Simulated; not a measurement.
**Cu started in the widest void in zincblende HgS, 65 atoms, charge +1**

How high is the barrier for this jump? The start is relaxed, a band joins it to the far end, and PBEsol and HSE06 are the levels used.

Program: an electronic-structure code, PAW, plane waves. These are calculated values, not measurements.

## (1) The system as built

65 atoms (32 Hg, 32 S, 1 Cu); a = 11.754 Å, b = 11.754 Å, c = 11.754 Å, α = 90.00°, β = 90.00°, γ = 90.00°. All atoms were shaken off their sites by about 0.02 Å along each axis; atoms next to an added one may be pushed further to make room. Defect site 1: (0.375, 0.375, 0.375).

The runs, in order: (2) PBEsol relaxation at the single k point (¼, ¼, ¼), on 1 × NVIDIA GB200 with 8 threads of Arm Neoverse-V2; (3) HSE06 single point at the single k point (¼, ¼, ¼), on 1 × NVIDIA GB200 with 8 threads of Arm Neoverse-V2; (4) PBEsol band at the single k point (¼, ¼, ¼), on 1 × NVIDIA GB200 with 8 threads of Arm Neoverse-V2; (5) HSE06 single point at the single k point (¼, ¼, ¼), on 1 × NVIDIA GB200 with 8 threads of Arm Neoverse-V2.

## (2) Relaxing the atoms with PBEsol

Contents of in.yaml:

```yaml
crystal:
  lattice:
    - [11.754090, 0.000000, 0.000000]
    - [0.000000, 11.754090, 0.000000]
    - [0.000000, 0.000000, 11.754090]
  atoms:
    - { symbol: Hg, position: [0.000158, 0.002365, 0.000395] }
    - { symbol: Hg, position: [0.997647, 0.999202, 0.498691] }
    - { symbol: Hg, position: [0.001099, 0.497792, 0.997601] }
    - { symbol: Hg, position: [0.000995, 0.501216, 0.501809] }
    - { symbol: Hg, position: [0.498176, 0.000379, 0.001098] }
    - { symbol: Hg, position: [0.498632, 0.000665, 0.500574] }
    - { symbol: Hg, position: [0.498680, 0.501579, 0.001176] }
    - { symbol: Hg, position: [0.500283, 0.502049, 0.499095] }
    - { symbol: Hg, position: [0.251542, 0.248581, 0.001085] }
    - { symbol: Hg, position: [0.250908, 0.250036, 0.497766] }
    - { symbol: Hg, position: [0.249985, 0.749499, 0.001778] }
    - { symbol: Hg, position: [0.249878, 0.751731, 0.497882] }
    - { symbol: Hg, position: [0.751287, 0.251725, 0.000386] }
    - { symbol: Hg, position: [0.751270, 0.247634, 0.501714] }
    - { symbol: Hg, position: [0.749767, 0.750874, 0.000291] }
    - { symbol: Hg, position: [0.746265, 0.748338, 0.500307] }
    - { symbol: Hg, position: [0.251180, 0.001776, 0.249184] }
    - { symbol: Hg, position: [0.246090, 0.998003, 0.749452] }
    - { symbol: Hg, position: [0.252270, 0.499813, 0.248859] }
    - { symbol: Hg, position: [0.250396, 0.500837, 0.747027] }
    - { symbol: Hg, position: [0.751104, 0.999971, 0.250269] }
    - { symbol: Hg, position: [0.750988, 0.998602, 0.748379] }
    - { symbol: Hg, position: [0.751449, 0.498657, 0.248003] }
    - { symbol: Hg, position: [0.751229, 0.501036, 0.750745] }
    - { symbol: Hg, position: [0.999997, 0.249935, 0.248577] }
    - { symbol: Hg, position: [0.002802, 0.251302, 0.749102] }
    - { symbol: Hg, position: [0.000151, 0.751705, 0.250632] }
    - { symbol: Hg, position: [0.996816, 0.747767, 0.752175] }
    - { symbol: Hg, position: [0.498524, 0.249471, 0.249536] }
    - { symbol: Hg, position: [0.501192, 0.246831, 0.748193] }
    - { symbol: Hg, position: [0.503458, 0.751143, 0.250081] }
    - { symbol: Hg, position: [0.501208, 0.751207, 0.749198] }
    - { symbol: S, position: [0.125635, 0.125299, 0.125844] }
    - { symbol: S, position: [0.124975, 0.124940, 0.625178] }
    - { symbol: S, position: [0.125937, 0.624421, 0.124139] }
    - { symbol: S, position: [0.123368, 0.624615, 0.624808] }
    - { symbol: S, position: [0.627717, 0.126660, 0.124284] }
    - { symbol: S, position: [0.627529, 0.125339, 0.623061] }
    - { symbol: S, position: [0.623784, 0.623886, 0.125025] }
    - { symbol: S, position: [0.626466, 0.623111, 0.624628] }
    - { symbol: S, position: [0.373912, 0.375164, 0.124934] }
    - { symbol: S, position: [0.375389, 0.375279, 0.625493] }
    - { symbol: S, position: [0.374477, 0.878019, 0.121817] }
    - { symbol: S, position: [0.373395, 0.877033, 0.624201] }
    - { symbol: S, position: [0.869261, 0.372569, 0.123735] }
    - { symbol: S, position: [0.874937, 0.370681, 0.623071] }
    - { symbol: S, position: [0.873549, 0.873660, 0.123763] }
    - { symbol: S, position: [0.876544, 0.877885, 0.623538] }
    - { symbol: S, position: [0.374531, 0.124768, 0.374146] }
    - { symbol: S, position: [0.374898, 0.125887, 0.875863] }
    - { symbol: S, position: [0.373949, 0.627348, 0.375984] }
    - { symbol: S, position: [0.375145, 0.622557, 0.873786] }
    - { symbol: S, position: [0.872638, 0.124432, 0.378056] }
    - { symbol: S, position: [0.876026, 0.126683, 0.875119] }
    - { symbol: S, position: [0.871278, 0.625656, 0.376339] }
    - { symbol: S, position: [0.874266, 0.626466, 0.872398] }
    - { symbol: S, position: [0.123783, 0.374533, 0.375669] }
    - { symbol: S, position: [0.125715, 0.377509, 0.872699] }
    - { symbol: S, position: [0.126955, 0.873791, 0.373247] }
    - { symbol: S, position: [0.125615, 0.873435, 0.873945] }
    - { symbol: S, position: [0.626830, 0.373075, 0.377367] }
    - { symbol: S, position: [0.626288, 0.372872, 0.875009] }
    - { symbol: S, position: [0.626985, 0.873463, 0.375111] }
    - { symbol: S, position: [0.627163, 0.876120, 0.875241] }
    - { symbol: Cu, position: [0.374125, 0.375725, 0.375372] }
  symmetry: { detect: false }
kpoints:
  mp_grid: { grid: [1, 1, 1], shift: [0.25, 0.25, 0.25] }
hamiltonian:
  xc: pbesol
total_charge: 1
scf:
  occupations: { method: fermi_dirac, width: 0.01 }
relax:
  f_tol: 0.03
  max_steps: 80
  escape_saddle: false
  adjacent_minimum: "off"
output:
  forces: true
  eigenvalues: true
  populations: true
  charged_corrections: { epsilon: 18 }
```

Launch:

```
$ dft run in.yaml --threads 8 --pin off --max-ram 118750MiB --runs-dir r --events-out ev --progress --plain --backend cuda --devices 0, --max-vram 170GiB
```

The log of this run was not kept. Its report gave:

```tsv
item	value
plane waves	31559
k points	1
bands	510
electrons	850
SCF iterations of the last step	5
free energy (eV)	-472301.3792
E at zero smearing (eV)	-472301.3792
Fermi energy (eV)	8.486
largest force (eV/Å)	0.036 on atom 65
monopole term (eV)	0.097
```

Wall time 16 s (1 × NVIDIA GB200 with 8 threads of Arm Neoverse-V2, shared host); peak host memory 2.1 GiB.

Step by step:

```tsv
accepted step	energy change (eV)	largest force component (eV/Å)	SCF cycles
1	0.000	0.796	8
2	-0.454	0.220	6
3	-0.537	0.095	7
4	-0.570	0.071	8
5	-0.580	0.122	7
6	-0.615	0.255	6
7	-0.675	0.231	6
8	-0.746	0.399	6
9	-0.851	0.182	6
10	-0.907	0.069	7
11	-0.914	0.101	9
12	-0.917	0.047	6
13	-0.932	0.116	8
14	-0.959	0.226	7
15	-0.995	0.245	5
16	-1.035	0.100	6
17	-1.044	0.178	8
18	-1.048	0.029	5
19	-1.048	0.029	5
```

Largest shifts, less the median shift:

```tsv
atom	shift (Å)	dx	dy	dz
Hg8	1.553	1.504	0.255	0.292
Cu65	1.404	0.777	0.828	0.826
S40	0.752	0.425	0.448	0.428
Hg16	0.433	0.253	0.341	-0.082
Hg24	0.376	0.191	-0.089	0.311
Hg29	0.307	-0.287	-0.077	-0.078
S56	0.208	0.133	0.034	0.155
Hg32	0.202	-0.184	0.045	0.070
```

Distances from the placed atom Cu65:

```tsv
atom	before (Å)	after (Å)	own shift (Å)
S42	2.940	2.223	0.189
S51	2.958	2.223	0.203
S61	2.971	2.373	0.147
Hg8	2.553	2.562	1.507
Hg19	2.528	3.296	0.128
Hg10	2.520	3.304	0.116
Hg29	2.555	3.398	0.355
```

Top filled level 8.084 eV, lowest empty level 8.886 eV: 0.80 eV apart at the single k point (¼, ¼, ¼). This point lies off Γ, so the spacing can exceed the gap by much.

## (3) HSE06 single point

Contents of in.yaml:

```yaml
crystal:
  lattice:
    - [11.754090, 0.000000, 0.000000]
    - [0.000000, 11.754090, 0.000000]
    - [0.000000, 0.000000, 11.754090]
  atoms:
    - { symbol: Hg, position: [0.998942, 0.998337, 0.998018] }
    - { symbol: Hg, position: [0.008204, 0.002600, 0.493460] }
    - { symbol: Hg, position: [0.008201, 0.493886, 0.002303] }
    - { symbol: Hg, position: [0.992051, 0.497651, 0.497194] }
    - { symbol: Hg, position: [0.500060, 0.001919, 0.001324] }
    - { symbol: Hg, position: [0.499072, 0.993875, 0.497368] }
    - { symbol: Hg, position: [0.498974, 0.497789, 0.993581] }
    - { symbol: Hg, position: [0.624867, 0.521945, 0.521901] }
    - { symbol: Hg, position: [0.246737, 0.246929, 0.993877] }
    - { symbol: Hg, position: [0.241352, 0.250424, 0.500043] }
    - { symbol: Hg, position: [0.248879, 0.749779, 0.999593] }
    - { symbol: Hg, position: [0.248807, 0.738500, 0.496593] }
    - { symbol: Hg, position: [0.744387, 0.247852, 0.998918] }
    - { symbol: Hg, position: [0.749216, 0.238220, 0.499699] }
    - { symbol: Hg, position: [0.746344, 0.752552, 0.998252] }
    - { symbol: Hg, position: [0.764443, 0.775526, 0.491284] }
    - { symbol: Hg, position: [0.246741, 0.994122, 0.246620] }
    - { symbol: Hg, position: [0.249069, 0.999723, 0.749547] }
    - { symbol: Hg, position: [0.241474, 0.500039, 0.250371] }
    - { symbol: Hg, position: [0.248740, 0.496746, 0.738125] }
    - { symbol: Hg, position: [0.744225, 0.999131, 0.247573] }
    - { symbol: Hg, position: [0.746238, 0.998597, 0.752208] }
    - { symbol: Hg, position: [0.749051, 0.499849, 0.237942] }
    - { symbol: Hg, position: [0.764171, 0.491653, 0.775164] }
    - { symbol: Hg, position: [0.998222, 0.245683, 0.245414] }
    - { symbol: Hg, position: [0.993095, 0.249487, 0.748861] }
    - { symbol: Hg, position: [0.993198, 0.749122, 0.249103] }
    - { symbol: Hg, position: [0.000011, 0.749290, 0.748968] }
    - { symbol: Hg, position: [0.470802, 0.241056, 0.240863] }
    - { symbol: Hg, position: [0.492334, 0.249718, 0.737573] }
    - { symbol: Hg, position: [0.492233, 0.738131, 0.248967] }
    - { symbol: Hg, position: [0.482202, 0.753214, 0.753111] }
    - { symbol: S, position: [0.123768, 0.121798, 0.121500] }
    - { symbol: S, position: [0.121788, 0.125221, 0.625966] }
    - { symbol: S, position: [0.121857, 0.626082, 0.125058] }
    - { symbol: S, position: [0.117044, 0.620808, 0.620476] }
    - { symbol: S, position: [0.617952, 0.129154, 0.128816] }
    - { symbol: S, position: [0.620047, 0.118732, 0.621758] }
    - { symbol: S, position: [0.620104, 0.622098, 0.118306] }
    - { symbol: S, position: [0.659252, 0.659417, 0.659058] }
    - { symbol: S, position: [0.366253, 0.377406, 0.118182] }
    - { symbol: S, position: [0.375538, 0.377288, 0.609520] }
    - { symbol: S, position: [0.374871, 0.871341, 0.123472] }
    - { symbol: S, position: [0.367034, 0.871890, 0.618785] }
    - { symbol: S, position: [0.872403, 0.370944, 0.120646] }
    - { symbol: S, position: [0.865930, 0.373082, 0.622807] }
    - { symbol: S, position: [0.870515, 0.875438, 0.123140] }
    - { symbol: S, position: [0.882280, 0.884023, 0.627253] }
    - { symbol: S, position: [0.366206, 0.118444, 0.377185] }
    - { symbol: S, position: [0.374860, 0.124055, 0.870802] }
    - { symbol: S, position: [0.375495, 0.610190, 0.376743] }
    - { symbol: S, position: [0.366835, 0.619027, 0.871617] }
    - { symbol: S, position: [0.872370, 0.120895, 0.370581] }
    - { symbol: S, position: [0.870474, 0.123429, 0.875110] }
    - { symbol: S, position: [0.865855, 0.623154, 0.372682] }
    - { symbol: S, position: [0.882253, 0.627515, 0.883610] }
    - { symbol: S, position: [0.116246, 0.372011, 0.371851] }
    - { symbol: S, position: [0.123565, 0.372372, 0.867952] }
    - { symbol: S, position: [0.123609, 0.868233, 0.372069] }
    - { symbol: S, position: [0.123975, 0.873684, 0.873400] }
    - { symbol: S, position: [0.614958, 0.376880, 0.376549] }
    - { symbol: S, position: [0.618489, 0.368432, 0.869522] }
    - { symbol: S, position: [0.618515, 0.869734, 0.368165] }
    - { symbol: S, position: [0.618948, 0.874171, 0.873862] }
    - { symbol: Cu, position: [0.436860, 0.444310, 0.443666] }
  symmetry: { detect: false }
kpoints:
  mp_grid: { grid: [1, 1, 1], shift: [0.25, 0.25, 0.25] }
hamiltonian:
  xc: hse06
total_charge: 1
scf:
  occupations: { method: fermi_dirac, width: 0.01 }
output:
  forces: true
  eigenvalues: true
  populations: true
  charged_corrections: { epsilon: 18 }
  eigenstates: { kpoints: [[0.25, 0.25, 0.25]], e_range: [-6.0, 6.0], localisation: true }
```

Launch:

```
$ dft run in.yaml --threads 8 --pin off --max-ram 118750MiB --runs-dir r --events-out ev --progress --plain --backend cuda --devices 0, --max-vram 170GiB
```

Only the run's report was kept, not its log:

```tsv
item	value
plane waves	31559
k points	1
bands	510
electrons	850
SCF iterations	27
outer exchange loops	3
free energy (eV)	-477662.0357
E at zero smearing (eV)	-477662.0357
Fermi energy (eV)	8.409
largest force (eV/Å)	0.310 on atom 42
monopole term (eV)	0.097
```

Wall time 35 s (1 × NVIDIA GB200 with 8 threads of Arm Neoverse-V2, shared host); peak host memory 5.1 GiB.

At the single k point (¼, ¼, ¼) the filled levels end at 7.564 eV and the empty ones begin at 9.247 eV, a spacing of 1.68 eV. This point lies off Γ, so the spacing can exceed the gap by much.

Frontier states and how far they spread:

```tsv
level (eV)	spin	filling	atoms sharing it	main element	its share	largest atom
-0.60	both	2.00	45.1	S	0.70	–
-0.56	both	2.00	44.5	S	0.70	–
-0.49	both	2.00	44.4	S	0.74	–
-0.42	both	2.00	37.0	S	0.69	–
-0.40	both	2.00	32.1	S	0.69	–
0.00	both	2.00	41.8	S	0.71	–
0.00	both	2.00	46.3	S	0.72	–
1.68	both	0.00	64.0	S	0.50	–
```

The largest force by HSE06 is 0.31 eV/Å, on S42: the geometry is not this level's minimum.

(Continued in part 2 of 2.)
